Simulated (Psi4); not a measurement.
# AlH3Br− (SMILES [AlH3-][Br]): BLYP/def2-TZVP, part 2 of 2

Psi4 1.11.

### 3 The distorted shape: energy and gradient at BLYP/def2-TZVP

Contents of job.py:

```python
import psi4

psi4.set_memory('1600 MB')
psi4.set_num_threads(1)
psi4.set_output_file('psi4.out', False)

geom = psi4.geometry("""
-1 1
Al     0.825128    -0.012540    -1.047227
Br    -1.314590     0.020460     1.667290
H      0.847338     1.476580    -1.643067
H      0.229708    -1.069610    -2.096357
H      2.265368    -0.458890    -0.499987
symmetry c1
no_reorient
no_com
""")

psi4.set_options({
    'puream': True,
    'e_convergence': 1e-09,
    'd_convergence': 1e-08,
    'scf_type': 'pk',
    'dft_radial_points': 99,
    'dft_spherical_points': 590,
})

e, wfn = psi4.gradient("blyp/def2-TZVP", return_wfn=True)
print('gradient / Eh bohr^-1')
print(e.np.round(6))
print(f'energy = {wfn.energy():.10f} Eh')
for k, v in sorted(psi4.core.scalar_variables().items()):
    print(f'{k:45s} {v:18.10f}')
```

Command:

```
$ python job.py
```

psi4.out:

```text
Psi4 1.11 release

gradient() will perform analytic gradient computation.

   => Loading Basis Set <=

    Name: DEF2-TZVP
    Role: ORBITAL
    Keyword: BASIS

         ---------------------------------------------------------
                                   SCF
                              RKS Reference
                        1 Threads,   1525 MiB Core
         ---------------------------------------------------------

  ==> Geometry <==

    Molecular point group: c1
    Full point group: C1

    Geometry (in Angstrom), charge = -1, multiplicity = 1:

       Center              X                  Y                   Z               Mass
    ------------   -----------------  -----------------  -----------------  -----------------
         AL           0.825128000000    -0.012540000000    -1.047227000000    26.981538530000
         BR          -1.314590000000     0.020460000000     1.667290000000    78.918337600000
         H            0.847338000000     1.476580000000    -1.643067000000     1.007825032230
         H            0.229708000000    -1.069610000000    -2.096357000000     1.007825032230
         H            2.265368000000    -0.458890000000    -0.499987000000     1.007825032230

  Running in c1 symmetry.

  Rotational constants: A =      2.36712  B =      0.04042  C =      0.04041 [cm^-1]
  Rotational constants: A =  70964.61196  B =   1211.61428  C =   1211.60289 [MHz]
  Nuclear repulsion =   96.310785532587516

  Charge       = -1
  Multiplicity = 1
  Electrons    = 52
  Nalpha       = 26
  Nbeta        = 26

  ==> Algorithm <==

  SCF Algorithm Type is PK.
  DIIS enabled.
  MOM disabled.
  Fractional occupation disabled.
  Guess Type is SAD.
  Energy threshold   = 1.00e-09
  Density threshold  = 1.00e-08
  Integral threshold = 1.00e-12

  ==> Primary Basis <==

  Basis Set: DEF2-TZVP
    Blend: DEF2-TZVP
    Number of shells: 41
    Number of basis functions: 103
    Number of Cartesian functions: 115
    Spherical Harmonics?: true
    Max angular momentum: 3

  ==> DFT Potential <==

   => LibXC <=

    Version 7.1.2

   => Composite Functional: BLYP <=

    BLYP GGA Exchange-Correlation Functional

    Deriv               =              1
    GGA                 =           TRUE
    Meta                =          FALSE

    Exchange Hybrid     =          FALSE
    MP2 Hybrid          =          FALSE

   => Exchange Functionals <=

    1.0000     XC_GGA_X_B88

   => Correlation Functionals <=

    1.0000     XC_GGA_C_LYP

   => LibXC Density Thresholds  <==

    XC_GGA_C_LYP:  1.00E-14
    XC_GGA_X_B88:  1.00E-15

   => Molecular Quadrature <=

    Radial Scheme          =       TREUTLER
    Pruning Scheme         =           NONE
    Nuclear Scheme         =       TREUTLER

    Blocking Scheme        =         OCTREE
    BS radius alpha        =              1
    Pruning alpha          =              1
    Radial Points          =             99
    Spherical Points       =            590
    Total Points           =         278713
    Total Blocks           =           2086
    Max Points             =            256
    Max Functions          =             97
    Weights Tolerance      =       1.00E-15

  ==> Integral Setup <==

  Using in-core PK algorithm.
   Calculation information:
      Number of atoms:                   5
      Number of AO shells:              41
      Number of primitives:             84
      Number of atomic orbitals:       115
      Number of basis functions:       103

      Integral cutoff                 1.00e-12
      Number of threads:                 1

  Performing in-core PK
  Using 28692092 doubles for integral storage.
  We computed 285949 shell quartets total.
  Whereas there are 371091 unique shell quartets.

  ==> DiskJK: Disk-Based J/K Matrices <==

    J tasked:                  Yes
    K tasked:                   No
    wK tasked:                  No
    Memory [MiB]:              858
    Schwarz Cutoff:          1E-12

  Cached 50.0% of DFT collocation blocks in 0.275 [GiB].

  Minimum eigenvalue in the overlap matrix is 1.0924978865E-02.
  Reciprocal condition number of the overlap matrix is 2.4765186962E-03.
    Using symmetric orthogonalization.

  ==> Pre-Iterations <==

  SCF Guess: Superposition of Atomic Densities via on-the-fly atomic UHF (no occupation information).

   -------------------------
    Irrep   Nso     Nmo
   -------------------------
     A        103     103
   -------------------------
    Total     103     103
   -------------------------

  ==> Iterations <==

                        Total Energy        Delta E     RMS |[F,P]|

   @RKS iter SAD: -2816.45092781705716   -2.81645e+03   0.00000e+00
   @RKS iter   1: -2817.90886168246470   -1.45793e+00   1.69580e-02 DIIS/ADIIS
   @RKS iter   2: -2816.55365085900667    1.35521e+00   2.36768e-02 DIIS/ADIIS
   @RKS iter   3: -2818.39279949992033   -1.83915e+00   3.14555e-03 DIIS/ADIIS
   @RKS iter   4: -2818.46000074372932   -6.72012e-02   2.03520e-03 DIIS/ADIIS
   @RKS iter   5: -2818.48941116322385   -2.94104e-02   3.39199e-04 DIIS/ADIIS
   @RKS iter   6: -2818.49017998983527   -7.68827e-04   9.97885e-05 DIIS
   @RKS iter   7: -2818.49025362799193   -7.36382e-05   1.15572e-05 DIIS
   @RKS iter   8: -2818.49025421648366   -5.88492e-07   2.33158e-06 DIIS
   @RKS iter   9: -2818.49025424789625   -3.14126e-08   3.40249e-07 DIIS
   @RKS iter  10: -2818.49025424897854   -1.08230e-09   4.31251e-08 DIIS
   @RKS iter  11: -2818.49025424899219   -1.36424e-11   6.69231e-09 DIIS
  Energy and wave function converged.

  ==> Post-Iterations <==

   Electrons on quadrature grid:
      Ntotal   =   51.9999999244 ; deviation = -7.562e-08

    Orbital Energies [Eh]
    ---------------------

    Doubly Occupied:

       1A   -480.895410     2A    -61.590254     3A    -55.514101
       4A    -55.512752     5A    -55.512752     6A    -55.265954
       7A     -8.153698     8A     -6.030392     9A     -6.026507
      10A     -6.026507    11A     -3.770854    12A     -2.384354
      13A     -2.377337    14A     -2.377332    15A     -2.237860
      16A     -2.236911    17A     -2.236911    18A     -2.234073
      19A     -2.234072    20A     -0.444332    21A     -0.211302
      22A     -0.102133    23A     -0.102044    24A     -0.050011
      25A     -0.032507    26A     -0.032506

    Virtual:

      27A      0.075959    28A      0.177908    29A      0.178018
      30A      0.195276    31A      0.250777    32A      0.279709
      33A      0.279732    34A      0.298041    35A      0.298080
      36A      0.333166    37A      0.373042    38A      0.407057
      39A      0.407119    40A      0.436413    41A      0.436459
      42A      0.438825    43A      0.487104    44A      0.487115
      45A      0.515864    46A      0.515924    47A      0.527253
      48A      0.528579    49A      0.597318    50A      0.597339
      51A      0.795666    52A      0.797089    53A      0.840050
      54A      0.840052    55A      0.866580    56A      0.866636
      57A      0.882729    58A      0.953716    59A      0.953746
      60A      1.015867    61A      1.016021    62A      1.031762
      63A      1.134439    64A      1.498253    65A      1.498254
      66A      1.537748    67A      1.542566    68A      1.542573
      69A      1.680415    70A      1.691942    71A      1.691943
      72A      1.695478    73A      1.695499    74A      1.702065
      75A      1.702067    76A      1.748606    77A      1.748624
      78A      1.754995    79A      1.834379    80A      1.834804
      81A      1.920871    82A      1.981491    83A      1.981617
      84A      2.039068    85A      2.050957    86A      2.050995
      87A      2.113392    88A      2.181024    89A      2.311026
      90A      2.311280    91A      2.675724    92A      2.826139
      93A      2.826331    94A      4.101618    95A      4.101637
      96A      4.134571    97A      4.134577    98A      4.161582
      99A      7.153792   100A      7.326305   101A      9.158046
     102A      9.213428   103A      9.213452

    Final Occupation by Irrep:
              A
    DOCC [    26 ]
    NA   [    26 ]
    NB   [    26 ]

  @RKS Final Energy: -2818.49025424899219

   => Energetics <=

    Nuclear Repulsion Energy =             96.3107855325875164
    One-Electron Energy =               -4124.0740118431122028
    Two-Electron Energy =                1320.4997530994237422
    DFT Exchange-Correlation Energy =    -111.2267810378912429
    Empirical Dispersion Energy =           0.0000000000000000
    VV10 Nonlocal Energy =                  0.0000000000000000
    Total Energy =                      -2818.4902542489921871

Computation Completed

Properties will be evaluated at   0.000000,   0.000000,   0.000000 [a0]

Properties computed using the SCF density matrix

 Multipole Moments:

 ------------------------------------------------------------------------------------
     Multipole            Electronic (a.u.)      Nuclear  (a.u.)        Total (a.u.)
 ------------------------------------------------------------------------------------

 L = 1.  Multiply by 2.5417464519 to convert [e a0] to [Debye]
 Dipole X            :         61.1871386          -60.3608231            0.8263155
 Dipole Y            :         -0.9597463            0.9470551           -0.0126911
 Dipole Z            :        -77.5862861           76.5372869           -1.0489992
 Magnitude           :                                                    1.3354242

 ------------------------------------------------------------------------------------

	total time  =          7 seconds =       0.12 minutes

         ------------------------------------------------------------
                                   SCF GRAD
         ------------------------------------------------------------

  ==> Geometry <==

    Molecular point group: c1
    Full point group: C1

    Geometry (in Angstrom), charge = -1, multiplicity = 1:

       Center              X                  Y                   Z               Mass
    ------------   -----------------  -----------------  -----------------  -----------------
         AL           0.825128000000    -0.012540000000    -1.047227000000    26.981538530000
         BR          -1.314590000000     0.020460000000     1.667290000000    78.918337600000
         H            0.847338000000     1.476580000000    -1.643067000000     1.007825032230
         H            0.229708000000    -1.069610000000    -2.096357000000     1.007825032230
         H            2.265368000000    -0.458890000000    -0.499987000000     1.007825032230

  Nuclear repulsion =   96.310785532587516

  ==> Basis Set <==

  Basis Set: DEF2-TZVP
    Blend: DEF2-TZVP
    Number of shells: 41
    Number of basis functions: 103
    Number of Cartesian functions: 115
    Spherical Harmonics?: true
    Max angular momentum: 3

  ==> DirectJKGrad: Integral-Direct SCF Gradients <==

    Gradient:                    1
    J tasked:                  Yes
    K tasked:                   No
    wK tasked:                  No
    Integrals threads:           1
    Schwarz Cutoff:          1E-12

  ==> DFT Potential <==

   => LibXC <=

    Version 7.1.2

   => Composite Functional: BLYP <=

    BLYP GGA Exchange-Correlation Functional

    Deriv               =              1
    GGA                 =           TRUE
    Meta                =          FALSE

    Exchange Hybrid     =          FALSE
    MP2 Hybrid          =          FALSE

   => Exchange Functionals <=

    1.0000     XC_GGA_X_B88

   => Correlation Functionals <=

    1.0000     XC_GGA_C_LYP

   => LibXC Density Thresholds  <==

    XC_GGA_C_LYP:  1.00E-14
    XC_GGA_X_B88:  1.00E-15

   => Molecular Quadrature <=

    Radial Scheme          =       TREUTLER
    Pruning Scheme         =           NONE
    Nuclear Scheme         =       TREUTLER

    Blocking Scheme        =         OCTREE
    BS radius alpha        =              1
    Pruning alpha          =              1
    Radial Points          =             99
    Spherical Points       =            590
    Total Points           =         278713
    Total Blocks           =           2086
    Max Points             =            256
    Max Functions          =             97
    Weights Tolerance      =       1.00E-15

  -Total Gradient:
     Atom            X                  Y                   Z
    ------   -----------------  -----------------  -----------------
       1        0.000305655223     0.000010335121    -0.000488011892
       2       -0.011386386950     0.000168470635     0.014448228353
       3        0.004252516506    -0.003090809566    -0.004184263599
       4        0.005490325193     0.002067326174    -0.003248869783
       5        0.001336191741     0.000844777332    -0.006525270068

	total time  =          5 seconds =       0.08 minutes
```

On the terminal:

```text
Memory set to   1.490 GiB by Python driver.
  Threads set to 1 by Python driver.
gradient / Eh bohr^-1
[[ 3.0600e-04  1.0000e-05 -4.8800e-04]
 [-1.1386e-02  1.6800e-04  1.4448e-02]
 [ 4.2530e-03 -3.0910e-03 -4.1840e-03]
 [ 5.4900e-03  2.0670e-03 -3.2490e-03]
 [ 1.3360e-03  8.4500e-04 -6.5250e-03]]
energy = -2818.4902542490 Eh
CURRENT ENERGY                                  -2818.4902542490
CURRENT REFERENCE ENERGY                        -2818.4902542490
DD SOLVATION ENERGY                                 0.0000000000
DFT FUNCTIONAL TOTAL ENERGY                     -2818.4902542490
DFT TOTAL ENERGY                                -2818.4902542490
DFT VV10 ENERGY                                     0.0000000000
DFT XC ENERGY                                    -111.2267810379
GRID ELECTRONS ALPHA                               25.9999999622
GRID ELECTRONS BETA                                25.9999999622
GRID ELECTRONS TOTAL                               51.9999999244
NUCLEAR REPULSION ENERGY                           96.3107855326
ONE-ELECTRON ENERGY                             -4124.0740118431
PCM POLARIZATION ENERGY                             0.0000000000
PE ENERGY                                           0.0000000000
SCF ITERATION ENERGY                            -2818.4902542490
SCF ITERATIONS                                     11.0000000000
SCF TOTAL ENERGY                                -2818.4902542490
TWO-ELECTRON ENERGY                              1320.4997530994
XC GRID RADIAL POINTS                              99.0000000000
XC GRID SPHERICAL POINTS                          590.0000000000
XC GRID TOTAL POINTS                           278713.0000000000
```

It took 13 s on 1 thread of Intel Xeon 6975P-C (Granite Rapids), shared host; peak memory 0.75 GiB.

### 4 Results

This closing draws on all 2 parts.

Level: BLYP/def2-TZVP.

| quantity | value |
| --- | --- |
| first shape: total energy | -2818.51916 Eh |
| first shape: HOMO energy | -1.12 eV |
| first shape: LUMO energy | 4.63 eV |
| first shape: HOMO–LUMO gap (to an unbound level, set by the basis) | 5.76 eV |
| distorted shape: total energy | -2818.49025 Eh |
| distorted shape: HOMO energy | -0.88 eV |
| distorted shape: LUMO energy | 2.07 eV |
| distorted shape: HOMO–LUMO gap (to an unbound level, set by the basis) | 2.95 eV |
| distorted shape: largest force on an atom | 0.946 eV/Å |
| energy change with the Al1–Br2 bond stretched from 2.304 to 3.457 Å | 0.787 eV |

In words: With the Al1–Br2 bond stretched from 2.304 to 3.457 Å the energy rises by 0.79 eV (75.9 kJ/mol). The first shape isn't relaxed at this level, so the change isn't measured from a minimum.
